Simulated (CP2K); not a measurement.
**GFN1-xTB run of CH5BO3 (SMILES BOC(O)O)**

Aim: the energy change on altering one bond length of CH5BO3 at GFN1-xTB, from 2 runs. 

The results are computed with CP2K 2026.2.

## Step 1: Starting point

CH5BO3: 10 atoms, total charge 0, spin state singlet. As SMILES, `BOC(O)O`. Geometry: relaxed at GFN2-xTB. This is one conformer, not always the lowest.

Bond lengths: B1–O2 1.328 Å, O2–C3 1.407 Å, C3–O4 1.362 Å, C3–O5 1.387 Å, B1–H6 1.169 Å, B1–H7 1.179 Å, C3–H8 1.105 Å, O4–H9 0.968 Å, O5–H10 0.963 Å. Some angles: B1–O2–C3 125.0°, O2–C3–O4 110.7°, O2–C3–O5 108.5°, O4–C3–O5 109.0°, O2–B1–H6 115.3°, O2–B1–H7 121.6°, O2–C3–H8 110.0°, O4–C3–H8 106.6°, O5–C3–H8 111.9°, C3–O4–H9 108.5°.

## Step 2: Energy and gradient at GFN1-xTB

File molecule.xyz:

```xyz
10

B     -1.007310     0.426800    -1.330360
O     -0.565400     0.456890    -0.078850
C      0.450860    -0.366780     0.438160
O     -0.060510    -1.261640     1.329260
O      1.379940     0.435260     1.084600
H     -1.873350     1.173730    -1.572380
H     -0.536690    -0.295230    -2.134810
H      0.910330    -0.957370    -0.375160
H     -0.335260    -0.780930     2.122690
H      1.637390     1.169260     0.516850
```

File molecule.inp:

```
&FORCE_EVAL
 METHOD Quickstep
 &DFT
  CHARGE 0
  MULTIPLICITY 1
  &QS
   METHOD XTB
   EPS_DEFAULT 1.0E-10
   &XTB
    GFN_TYPE 1
    CHECK_ATOMIC_CHARGES F
   &END
  &END
  &POISSON
   PERIODIC NONE
   POISSON_SOLVER ANALYTIC
  &END
  &SCF
   SCF_GUESS ATOMIC
   EPS_SCF 1.0E-07
   MAX_SCF 150
   ADDED_MOS 4
   &DIAGONALIZATION
    ALGORITHM STANDARD
   &END
   &MIXING
    METHOD BROYDEN_MIXING
    ALPHA 0.4
    NBUFFER 8
   &END
  &END
  &PRINT
   &MOMENTS
    PERIODIC F
    REFERENCE COM
    MAX_MOMENT 1
   &END
   &MO ON
    ENERGIES T
    OCCUPATION_NUMBERS T
    NDIGITS 6
    &EACH
     QS_SCF 0
    &END
    ADD_LAST NUMERIC
   &END
   &HIRSHFELD OFF
   &END
  &END
 &END
 &SUBSYS
  &CELL
   ABC [angstrom] 15.5 14.4 16.3
   PERIODIC NONE
  &END
  &TOPOLOGY
   COORD_FILE_NAME molecule.xyz
   COORD_FILE_FORMAT XYZ
   &CENTER_COORDINATES
   &END
  &END
 &END
 &PRINT
  &FORCES ON
  &END
 &END
&END
&GLOBAL
 PROJECT molecule
 RUN_TYPE ENERGY_FORCE
 PRINT_LEVEL MEDIUM
&END
```

On the command line:

```sh
OMP_NUM_THREADS=1 cp2k.psmp -i molecule.inp > molecule.out 2>&1
```

What it wrote:

```text
CP2K| version string:                                       CP2K version 2026.2
[...]
 GLOBAL| Method name                                                        CP2K
[...]
 GLOBAL| Run type                                                   ENERGY_FORCE
[...]
                             - Atoms:                                         10
[...]
                             - Spherical basis functions:                     30
[...]
 Number of electrons:                                                         30
[...]
     1 NoMix/Diag. 0.40E+00    0.0     1.05785674       -19.9945857882 -2.00E+01
[...]
    77 Broy./Diag. 0.40E+00    0.0     0.00000009       -20.3282802440  1.04E-07
  *** SCF run converged in    77 steps ***
[...]
 TB_DIPOLE| Moment [Debye]          0.46560148       1.00003085      -1.14584469
 TB_DIPOLE| Derivative [a.u.]       0.00000000       0.00000000       0.00000000
[...]
 ENERGY| Total FORCE_EVAL ( QS ) energy [hartree]            -20.328280234602069
 FORCES| Atomic forces [hartree/bohr]
 FORCES|   Atom     x               y               z               |f|
 FORCES|      1 -5.32776948E-03  2.20029536E-03 -7.93730461E-03   9.80954800E-03
 FORCES|      2 -3.24570886E-04  5.97710608E-03  9.57170259E-03   1.12893150E-02
 FORCES|      3  6.27768213E-03 -7.09132511E-03  2.49605423E-03   9.79420601E-03
 FORCES|      4 -5.14820425E-03 -5.90032724E-03  7.12744792E-03   1.05885968E-02
 FORCES|      5  6.77421303E-03  3.60068968E-03  2.45851037E-03   8.05600407E-03
 FORCES|      6 -5.23638796E-03  3.77869342E-03 -3.22649257E-03   7.21862432E-03
 FORCES|      7  2.69396857E-03 -4.61993151E-03 -5.36007377E-03   7.57176496E-03
 FORCES|      8  1.67065665E-03 -1.58936226E-04 -5.08371887E-03   5.35355507E-03
 FORCES|      9 -2.84196030E-04  1.49132442E-04 -8.44314514E-05   3.31868255E-04
 FORCES|     10 -1.09539176E-03  2.06460311E-03  3.83061511E-05   2.33750646E-03
 FORCES| Sum     1.08420217E-17  6.89552582E-17 -4.88270448E-16
 FORCES| Total atomic force                                       4.93234638E-16
[...]
```

It took 0.34 s on 1 thread of Arm Neoverse V2, shared host.

## Step 3: The distorted shape

File molecule.xyz:

```xyz
10

B     -0.961383     0.367767    -1.411657
O     -0.519473     0.397857    -0.160147
C      0.496787    -0.425813     0.356863
O     -0.014583    -1.320673     1.247963
O      1.425867     0.376227     1.003303
H     -1.827423     1.114697    -1.653677
H     -0.490763    -0.354263    -2.216107
H      0.910330    -0.957370    -0.375160
H     -0.289333    -0.839963     2.041393
H      1.683317     1.110227     0.435553
```

File mol.inp:

```
&global
 project_name mol
 run_type ENERGY_FORCE
 print_level MEDIUM
&end global

&force_eval
 method QUICKSTEP
 &dft
  &qs
   method XTB
   eps_default 1.0E-10
   &xtb
    gfn_type 1
    check_atomic_charges F
   &end xtb
  &end qs
  # isolated system
  &poisson
   periodic NONE
   poisson_solver ANALYTIC
  &end poisson
  &scf
   scf_guess ATOMIC
   eps_scf 1.0E-07
   max_scf 150
   added_mos 4
   &diagonalization
    algorithm STANDARD
   &end diagonalization
   &mixing
    method BROYDEN_MIXING
    alpha 0.4
    nbuffer 8
   &end mixing
  &end scf
  &print
   &moments
    periodic F
    reference COM
    max_moment 1
   &end moments
   &mo ON
    energies T
    occupation_numbers T
    ndigits 6
    &each
     qs_scf 0
    &end each
    add_last NUMERIC
   &end mo
   &hirshfeld OFF
   &end hirshfeld
  &end print
 &end dft
 &subsys
  &cell
   abc 15.5 14.4 16.3
   periodic NONE
  &end cell
  &topology
   coord_file_name molecule.xyz
   coord_file_format XYZ
   &center_coordinates
   &end center_coordinates
  &end topology
 &end subsys
 # extra output
 &print
  &forces ON
  &end forces
 &end print
&end force_eval
```

On the command line:

```sh
OMP_NUM_THREADS=1 cp2k.psmp -i mol.inp > mol.out 2>&1
```

What it wrote:

```text
CP2K| version string:                                       CP2K version 2026.2
[...]
 GLOBAL| Method name                                                        CP2K
[...]
 GLOBAL| Run type                                                   ENERGY_FORCE
[...]
                             - Atoms:                                         10
[...]
                             - Spherical basis functions:                     30
[...]
 Number of electrons:                                                         30
[...]
     1 NoMix/Diag. 0.40E+00    0.0     1.00831325       -19.9897435655 -2.00E+01
[...]
    51 Broy./Diag. 0.40E+00    0.0     0.00000008       -20.3188555862 -4.07E-07
  *** SCF run converged in    51 steps ***
[...]
 TB_DIPOLE| Moment [Debye]          0.50201572       0.95243744      -1.18120067
 TB_DIPOLE| Derivative [a.u.]       0.00000000       0.00000000       0.00000000
[...]
 ENERGY| Total FORCE_EVAL ( QS ) energy [hartree]            -20.318855456888826
 FORCES| Atomic forces [hartree/bohr]
 FORCES|   Atom     x               y               z               |f|
 FORCES|      1 -4.80119324E-03  1.90543723E-03 -7.45170850E-03   9.06697894E-03
 FORCES|      2 -4.86172280E-03  1.01267518E-02  1.03310798E-02   1.52616729E-02
 FORCES|      3 -2.69295358E-02  3.39436297E-02  6.05751213E-02   7.44762728E-02
 FORCES|      4 -7.38294442E-03 -5.96565246E-03  1.15211405E-02   1.49276106E-02
 FORCES|      5  8.52230651E-03  7.34861340E-03  6.39271940E-03   1.29421284E-02
 FORCES|      6 -5.21032654E-03  3.79636027E-03 -3.27785532E-03   7.23216354E-03
 FORCES|      7  2.67419645E-03 -4.73348497E-03 -5.53315132E-03   7.75712384E-03
 FORCES|      8  3.98233051E-02 -4.83114154E-02 -7.29623402E-02   9.61425586E-02
 FORCES|      9 -6.60139671E-04 -8.68235846E-05  3.19870586E-04   7.38674429E-04
 FORCES|     10 -1.17394554E-03  1.97658404E-03  8.51237437E-05   2.30049531E-03
 FORCES| Sum    -3.58870919E-16  3.29597460E-17 -2.53811729E-16
 FORCES| Total atomic force                                       4.40789150E-16
[...]
```

It took 0.28 s on 1 thread of Arm Neoverse V2, shared host.

## Step 4: What came out

Level: GFN1-xTB.

```
                                                         quantity         value
                                        first shape: total energy  -20.32828 Eh
           first shape: dipole moment (from atomic charges alone)        1.59 D
                                         first shape: HOMO energy     -12.16 eV
                                         first shape: LUMO energy      -6.29 eV
                                       first shape: HOMO–LUMO gap       5.87 eV
                                   first shape: dispersion energy  -6.27 kJ/mol
                            first shape: largest force on an atom    0.581 eV/Å
                                    distorted shape: total energy  -20.31886 Eh
       distorted shape: dipole moment (from atomic charges alone)        1.60 D
                                     distorted shape: HOMO energy     -12.14 eV
                                     distorted shape: LUMO energy      -6.28 eV
                                   distorted shape: HOMO–LUMO gap       5.86 eV
                               distorted shape: dispersion energy  -6.28 kJ/mol
                        distorted shape: largest force on an atom    4.944 eV/Å
energy change with the C3–H8 bond shortened from 1.105 to 0.995 Å      0.256 eV
```

With the C3–H8 bond shortened from 1.105 to 0.995 Å the energy rises by 0.26 eV (5.9 kcal/mol). The first shape isn't relaxed at this level, so the change isn't measured from a minimum. The largest force (first shape) is 0.58 eV/Å: the shape isn't a stationary point for this species at this level. The dipole (first shape) comes from point charges on the atoms alone, without atomic dipoles, so it is partial. The dipole (distorted shape) comes from point charges on the atoms alone, without atomic dipoles, so it is partial.
